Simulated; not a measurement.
# HfTe4: the cost of one run

Method: DFT PBE, scalar-relativistic, plane waves, PAW.

1 further run of the same task is left out (it didn't finish).

## 1. The system as given

The structure is cubic, space group Im-3m (No. 229). The conventional cell has a = 6.867 Å, b = 6.867 Å, c = 6.867 Å, α = 90.00°, β = 90.00°, γ = 90.00°. Hf (site symmetry m-3m) has 8 Te at 2.97 Å as nearest neighbours. Te (site symmetry -3m) is surrounded by 2 Hf at 2.97 Å.

As a file:

```
Hf Te
1.0
    -3.43367    3.43367    3.43367
     3.43367   -3.43367    3.43367
     3.43367    3.43367   -3.43367
Hf Te
1 4
Direct
  0.00000 0.00000 0.00000
  0.00000 0.50000 0.00000
  0.50000 0.50000 0.50000
  0.00000 0.00000 0.50000
  0.50000 0.00000 0.00000
```

The cell was relaxed beforehand at this level, from a database cell with other species swapped in; it is a trial structure. At a tolerance of 0.05 Å it has space group Im-3m (No. 229); it has 32.39 Å³/atom, an uncorrected energy of -0.05 eV/atom over the elements.

## 2. Electronic structure at the relaxed geometry

The input, input.yaml:

```yaml
crystal:
  lattice:
    - [-3.4336678969, 3.4336678969, 3.4336678969]
    - [3.4336678969, -3.4336678969, 3.4336678969]
    - [3.4336678969, 3.4336678969, -3.4336678969]
  atoms:
    - { symbol: Hf, position: [0.0, 0.0, 0.0] }
    - { symbol: Te, position: [0.0, 0.5, 0.0] }
    - { symbol: Te, position: [0.5, 0.5, 0.5] }
    - { symbol: Te, position: [0.0, 0.0, 0.5] }
    - { symbol: Te, position: [0.5, 0.0, 0.0] }
basis:
  ecutwfc: 420
kpoints:
  mp_grid: { grid: [8, 8, 8] }
  band_path:
    path:
      - [[0.0, 0.0, 0.0], [0.5, -0.5, 0.5], [0.0, 0.0, 0.5], [0.0, 0.0, 0.0], [0.25, 0.25, 0.25], [0.5, -0.5, 0.5]]
      - [[0.25, 0.25, 0.25], [0.0, 0.0, 0.5]]
    npoints: 14
hamiltonian:
  xc: pbe
scf:
  occupations: { method: gaussian, width: 0.1 }
  n_extra_bands: 12
output:
  forces: true
  stress: true
  eigenvalues: true
  populations: true
  dos: { projected: true, de: 0.02, nscf_kmesh: { grid: [10, 10, 10] } }
  bader: true
  write_density: true
  write_potential: true
  elf: true
  volumetric_format: npy
```

On the command line:

```sh
> dft run input.yaml --threads 1 --pin off --max-ram 2560MiB --backend cpu --events-out ev --progress --plain --runs-dir out
```

What time and memory should one allow on 1 thread of Intel Xeon at 2.70GHz, shared host?

About 72 s, with a peak of 0.73 GiB.
